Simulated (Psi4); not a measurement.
**CH3F3Si (methyltrifluorosilane) at PBE/6-31G(d) (spherical functions)**

What is the vertical ionisation energy of CH3F3Si (methyltrifluorosilane) at PBE/6-31G* (spherical functions)? 

The results are computed with Psi4 1.11.

2 further runs of the same task are left out: 2 set aside as unsound or not needed.

### Step 1. The structure to begin with

CH3F3Si has 8 atoms, charge 0, and is taken as a singlet. As SMILES, `C[Si](F)(F)F`. The shape is that of a PBE0-D4/def2-TZVP optimisation.

Bond lengths: C1–Si2 1.828 Å, Si2–F3 1.579 Å, Si2–F4 1.579 Å, Si2–F5 1.579 Å, C1–H6 1.092 Å, C1–H7 1.092 Å, C1–H8 1.092 Å. Some angles: C1–Si2–F3 111.8°, C1–Si2–F4 111.8°, C1–Si2–F5 111.8°, F3–Si2–F4 107.1°, F3–Si2–F5 107.1°, F4–Si2–F5 107.1°, Si2–C1–H6 110.5°, Si2–C1–H7 110.5°, Si2–C1–H8 110.5°, H6–C1–H7 108.4°.

### Step 2. Energy and forces at PBE/6-31G(d) (spherical functions)

job.dat

```
memory 1600 MB

molecule mol {
  C
  Si 1 1.827746
  F 2 1.578835 1 111.75967
  F 2 1.578877 3 107.09199 1 -122.69471
  F 2 1.578799 3 107.09501 4 -114.60457
  H 1 1.091836 2 110.50576 5 179.89983
  H 1 1.091818 6 108.41558 2 -121.23316
  H 1 1.091775 7 108.42554 6 117.51919
  units angstrom
  symmetry c1
}

set {
  puream               true
  e_convergence        1e-09
  d_convergence        1e-08
  scf_type             pk
  dft_radial_points    99
  dft_spherical_points 590
}

e_tot, wfn = gradient("pbe/6-31G*", return_wfn=True)
```

On the command line:

```console
psi4 -i job.dat -o job.out -n 1
```

job.out:

```text
[...]
  Running in c1 symmetry.
[...]
  Nuclear repulsion =  263.834405168248566
[...]
  Multiplicity = 1
[...]
  Nalpha       = 25
  Nbeta        = 25
[...]
    Number of basis functions: 80
[...]
   @RKS iter   1:  -628.29867547570893   -2.08098e-01   1.07685e-02 DIIS/ADIIS
[...]
   @RKS iter  11:  -628.61477920768357   -1.02318e-12   6.49696e-10 DIIS
[...]
    Orbital Energies [Eh]
    ---------------------
    Doubly Occupied:
       1A    -65.501943     2A    -24.269375     3A    -24.269337
       4A    -24.269320     5A     -9.896213     6A     -5.134735
       7A     -3.547643     8A     -3.547643     9A     -3.543592
      10A     -1.109368    11A     -1.081555    12A     -1.081531
      13A     -0.659758    14A     -0.503580    15A     -0.438852
      16A     -0.438842    17A     -0.413531    18A     -0.386568
      19A     -0.386551    20A     -0.381782    21A     -0.381773
      22A     -0.351681    23A     -0.351667    24A     -0.341670
      25A     -0.313819
[...]
  @RKS Final Energy:  -628.61477920768357
   => Energetics <=
    Nuclear Repulsion Energy =            263.8344051682485656
    One-Electron Energy =               -1398.0218617729065045
    Two-Electron Energy =                 564.1439971906647770
    DFT Exchange-Correlation Energy =     -58.5713197936904066
    Empirical Dispersion Energy =           0.0000000000000000
    VV10 Nonlocal Energy =                  0.0000000000000000
    Total Energy =                       -628.6147792076835685
[...]
 Multipole Moments:
 ------------------------------------------------------------------------------------
     Multipole            Electronic (a.u.)      Nuclear  (a.u.)        Total (a.u.)
 ------------------------------------------------------------------------------------
 L = 1.  Multiply by 2.5417464519 to convert [e a0] to [Debye]
 Dipole X            :          0.0000457           -0.0002503           -0.0002046
 Dipole Y            :          0.0001924           -0.0002747           -0.0000823
 Dipole Z            :          6.9955666           -7.8720238           -0.8764572
 Magnitude           :                                                    0.8764572
[...]
  -Total Gradient:
     Atom            X                  Y                   Z
    ------   -----------------  -----------------  -----------------
       1       -0.000002571210     0.000047523069     0.001264897508
       2       -0.000060730394    -0.000005961590     0.014109881308
       3        0.000023361218     0.022815025868    -0.008346342671
       4       -0.019704821999    -0.011367869227    -0.008331456920
       5        0.019690928999    -0.011393375381    -0.008287544223
       6       -0.005261763628     0.003020589447     0.003206099614
       7        0.005264556412     0.003039213228     0.003220297141
       8        0.000009259018    -0.006100795585     0.003226597934
[...]
```

Wall time 17 s (1 thread of Intel Xeon Platinum 8488C (Sapphire Rapids), shared host); peak memory 1.1 GiB.

### Step 3. The doublet cation at the same level

ch3f3si.in

```
memory 1600 mb

molecule {
  1 2
  C     -0.805300    -0.182700     0.524000
  Si     0.702800     0.141500    -0.456400
  F      1.973400    -0.547200     0.179200
  F      0.569400    -0.403000    -1.932400
  F      1.014000     1.686000    -0.557800
  H     -1.002200    -1.255200     0.579500
  H     -0.690300     0.199900     1.540100
  H     -1.669800     0.303700     0.067900
  symmetry c1
}

set {
  basis                6-31G*
  reference            uks
  puream               true
  e_convergence        1e-09
  d_convergence        1e-08
  scf_type             pk
  dft_radial_points    99
  dft_spherical_points 590
  maxiter              200
}

gradient("pbe")
```

On the command line:

```console
psi4 -n 1 ch3f3si.in ch3f3si.out
```

ch3f3si.out:

```text
[...]
  Running in c1 symmetry.
[...]
  Nuclear repulsion =  263.834403530790382
[...]
  Multiplicity = 2
[...]
  Nalpha       = 25
  Nbeta        = 24
[...]
    Number of basis functions: 80
[...]
   @UKS iter   1:  -627.87955665563015    2.11021e-01   8.71823e-03 ADIIS/DIIS
[...]
   @UKS iter  16:  -628.16721003010139   -2.50111e-12   6.58329e-09 DIIS
[...]
   @S^2 Observed:                7.517358813E-01
[...]
    Orbital Energies [Eh]
    ---------------------
    Alpha Occupied:
       1A    -65.794971     2A    -24.539373     3A    -24.539334
       4A    -24.539323     5A    -10.203269     6A     -5.426164
       7A     -3.838534     8A     -3.837627     9A     -3.837627
      10A     -1.371873    11A     -1.343920    12A     -1.343911
      13A     -0.958467    14A     -0.766205    15A     -0.699101
      16A     -0.699097    17A     -0.684061    18A     -0.657113
      19A     -0.657093    20A     -0.637237    21A     -0.637233
      22A     -0.615906    23A     -0.611125    24A     -0.611121
      25A     -0.594084
    Alpha Virtual:
[...]
  @UKS Final Energy:  -628.16721003010139
   => Energetics <=
    Nuclear Repulsion Energy =            263.8344035307903823
    One-Electron Energy =               -1384.5129910038765502
    Two-Electron Energy =                 550.6628946147966417
    DFT Exchange-Correlation Energy =     -58.1515171718118040
    Empirical Dispersion Energy =           0.0000000000000000
    VV10 Nonlocal Energy =                  0.0000000000000000
    Total Energy =                       -628.1672100301013870
[...]
 Multipole Moments:
 ------------------------------------------------------------------------------------
     Multipole            Electronic (a.u.)      Nuclear  (a.u.)        Total (a.u.)
 ------------------------------------------------------------------------------------
 L = 1.  Multiply by 2.5417464519 to convert [e a0] to [Debye]
 Dipole X            :          4.6499912           -6.4951306           -1.8451394
 Dipole Y            :          0.9996191           -1.3962588           -0.3966398
 Dipole Z            :         -3.0232072            4.2228542            1.1996470
 Magnitude           :                                                    2.2362951
[...]
  -Total Gradient:
     Atom            X                  Y                   Z
    ------   -----------------  -----------------  -----------------
       1        0.062004868603     0.013368073129    -0.040339911455
       2       -0.057557238717    -0.012346070849     0.037434369408
       3       -0.003775509715     0.012764173048    -0.018201970283
       4        0.016040166945     0.010716602704     0.011578195581
       5        0.009836293786    -0.018694148275    -0.007781191599
       6       -0.010837055978     0.014938882007     0.008270636784
       7       -0.016070818427    -0.009470239406    -0.007852278892
       8        0.000385239761    -0.011206198142     0.016857801831
[...]
```

Run time: 28 s. Hardware: 1 thread of Intel Xeon Platinum 8488C (Sapphire Rapids), shared host; peak memory 1.1 GiB.

### Step 4. Results

At PBE/6-31G* (spherical functions):

```
                                          quantity          value
                     singlet CH3F3Si: total energy  -628.61478 Eh
                    singlet CH3F3Si: dipole moment         2.23 D
                      singlet CH3F3Si: HOMO energy       -8.54 eV
                      singlet CH3F3Si: LUMO energy        0.78 eV
                    singlet CH3F3Si: HOMO–LUMO gap        9.32 eV
         singlet CH3F3Si: largest force on an atom     1.249 eV/Å
                      doublet cation: total energy  -628.16721 Eh
doublet cation: HOMO energy (highest over α and β)      -16.05 eV
 doublet cation: LUMO energy (lowest over α and β)      -15.75 eV
                              doublet cation: ⟨S²⟩          0.752
          doublet cation: largest force on an atom     3.865 eV/Å
vertical ionisation energy (to the doublet cation)      12.179 eV
```

Removing an electron at fixed nuclei costs 12.18 eV (281 kcal/mol). The largest force (singlet CH3F3Si) is 1.25 eV/Å: the shape isn't a stationary point for this species at this level. The negative HOMO energy of the first species, 8.54 eV, lies 3.64 eV below that difference.
